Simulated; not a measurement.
A first try at harmonic frequencies at the relaxed geometry of C2H5BSe, SMILES CC1B[Se]1, using the program through its Python package.

Input file `c2h5bse.xyz`:
```text
9

C    -0.21870    0.74170   -0.62150
C    -0.14320   -0.65040   -0.13190
B     0.31130   -0.76490    1.34610
Se    1.63600   -1.32950   -0.30400
H    -0.32500    0.77480   -1.75930
H    -1.19820    1.25460   -0.23230
H     0.62580    1.41600   -0.32310
H    -0.91830   -1.32740   -0.41700
H     0.31890   -0.16110    2.42580
```

The cells in order, each with its output:

In [1]:
```python
import dft as az
import numpy as np
```

In [2]:
```python
geometry = az.Crystal.molecule_from_extxyz("c2h5bse.xyz")
```

In [3]:
```python
calculation = (
    geometry.calculation()
    .basis(gaussian="def2-SVP")
    .functional("PBE0")
    .spin("collinear", total=1)  # two spin channels
)
symbols = [site.symbol for site in geometry.cartesian_sites]
start = np.array([site.position_ang for site in geometry.cartesian_sites], dtype=float)
summary = calculation.relax(force_tolerance=0.003, max_steps=30).run().report
end = np.array(summary["positions_ang"])
```
```text
Traceback (most recent call last):
  File "<cell 3>", line 9, in <module>
    summary = calculation.relax(force_tolerance=0.003, max_steps=30).run().report
              ~~~~~~~~~~~~~~~~~~~~~~~~~~~~~~~~~~~~~~~~~~~~~~~~~~~~~~~~~~^^
  ...
dft.GaussianBasisError: a molecule whose nuclei and cores have a total charge of 56 cannot have a net charge of 0 together with 1 unpaired electrons
```

Why does it end like this?

The fault: the count of unpaired electrons doesn't fit the count of electrons. The cap on steps that the faulty run carried goes too. The change:

```diff
--- before
+++ after
@@
     .functional("PBE0")
-    .spin("collinear", total=1)  # two spin channels
 )
@@
 start = np.array([site.position_ang for site in geometry.cartesian_sites], dtype=float)
-summary = calculation.relax(force_tolerance=0.003, max_steps=30).run().report
+summary = calculation.relax(force_tolerance=0.003).run().report
 end = np.array(summary["positions_ang"])
@@
 vibrating = vibrating.functional("PBE0")
-vibrating = vibrating.spin("collinear", total=1)
 vibrating = vibrating.phonons(temperatures=(100, 500, 100))
```

Notebook, run cell by cell (the value of a cell's last expression is shown):

(earlier cells as before)

**Cell 3**
```python
calculation = (
    geometry.calculation()
    .basis(gaussian="def2-SVP")
    .functional("PBE0")
)
symbols = [site.symbol for site in geometry.cartesian_sites]
start = np.array([site.position_ang for site in geometry.cartesian_sites], dtype=float)
summary = calculation.relax(force_tolerance=0.003).run().report
end = np.array(summary["positions_ang"])
```

**Cell 4**
```python
print("bond        before    after (A)")
for i, j in [(0, 1), (0, 4), (0, 5), (0, 6), (1, 2), (1, 3), (1, 7), (2, 3), (2, 8)]:
    d0, d1 = (np.linalg.norm(xyz[i] - xyz[j]) for xyz in (start, end))
    print(f"{symbols[i]}{i}-{symbols[j]}{j}".ljust(10), f"{d0:8.4f} {d1:8.4f}")

# same settings at the minimum
minimum = az.Crystal.molecule()
for symbol, xyz in zip(symbols, end):
    minimum = minimum.atom(symbol, xyz.tolist())
vibrating = minimum.calculation()
vibrating = vibrating.basis(gaussian="def2-SVP")
vibrating = vibrating.functional("PBE0")
vibrating = vibrating.phonons(temperatures=(100, 500, 100))
vib = vibrating.run().report["vibrations"]
sums = vib["harmonic_sums"]
modes = [m["omega_inv_cm"] for m in sums["modes_at_gamma"] if m["rigid_motion"] == "no"]
for number, w in enumerate(modes, start=1):
    print(f"mode {number:2d} {w:9.1f} 1/cm {w / 8065.544 * 1000:8.2f} meV")
print("imaginary modes:", sum(w < 0 for w in modes), " zero-point energy:", round(sums["zero_point_energy_ev"], 4), "eV")
print("T (K)   F_vib (eV)   S_vib (meV/K)   C_vib (meV/K)")
for row in zip(sums["temperatures_k"], sums["vibrational_free_energy_ev"], vib["entropy_ev_per_k"], vib["heat_capacity_ev_per_k"]):
    print(f"{row[0]:6.1f} {row[1]:11.4f} {1000 * row[2]:13.4f} {1000 * row[3]:15.4f}")
```
Output:
```text
bond        before    after (A)
C0-C1        1.4776   1.5068
C0-H4        1.1432   1.1010
C0-H5        1.1722   1.1039
C0-H6        1.1211   1.0996
C1-B2        1.5505   1.5349
C1-Se3       1.9122   2.0431
C1-H7        1.0679   1.0986
B2-Se3       2.1901   1.8819
B2-H8        1.2371   1.1974
mode  1     206.1 1/cm    25.55 meV
mode  2     240.2 1/cm    29.78 meV
mode  3     327.7 1/cm    40.63 meV
mode  4     480.9 1/cm    59.63 meV
mode  5     655.2 1/cm    81.23 meV
mode  6     693.8 1/cm    86.02 meV
mode  7     864.0 1/cm   107.12 meV
mode  8     905.9 1/cm   112.32 meV
mode  9     937.1 1/cm   116.18 meV
mode 10    1014.6 1/cm   125.80 meV
mode 11    1050.9 1/cm   130.30 meV
mode 12    1184.5 1/cm   146.86 meV
mode 13    1337.6 1/cm   165.84 meV
mode 14    1385.3 1/cm   171.76 meV
mode 15    1450.3 1/cm   179.82 meV
mode 16    1469.2 1/cm   182.16 meV
mode 17    2722.3 1/cm   337.53 meV
mode 18    3045.3 1/cm   377.57 meV
mode 19    3133.2 1/cm   388.46 meV
mode 20    3141.4 1/cm   389.49 meV
mode 21    3164.2 1/cm   392.31 meV
imaginary modes: 0  zero-point energy: 1.8232 eV
T (K)   F_vib (eV)   S_vib (meV/K)   C_vib (meV/K)
 100.0      1.8224        0.0362          0.1008
 200.0      1.8127        0.1632          0.2869
 300.0      1.7889        0.3166          0.4847
 400.0      1.7490        0.4823          0.6717
 500.0      1.6924        0.6496          0.8284
```

The frequencies are harmonic and unscaled, in a modest basis. The result belongs to the one conformer reached from this start, and soft torsions count as harmonic oscillators. Timing: 10 min on 1 thread of AMD EPYC 7571, on a shared host, peak memory 0.31 GiB.

(Lines on the test bed's own set-up are left out of the output.)
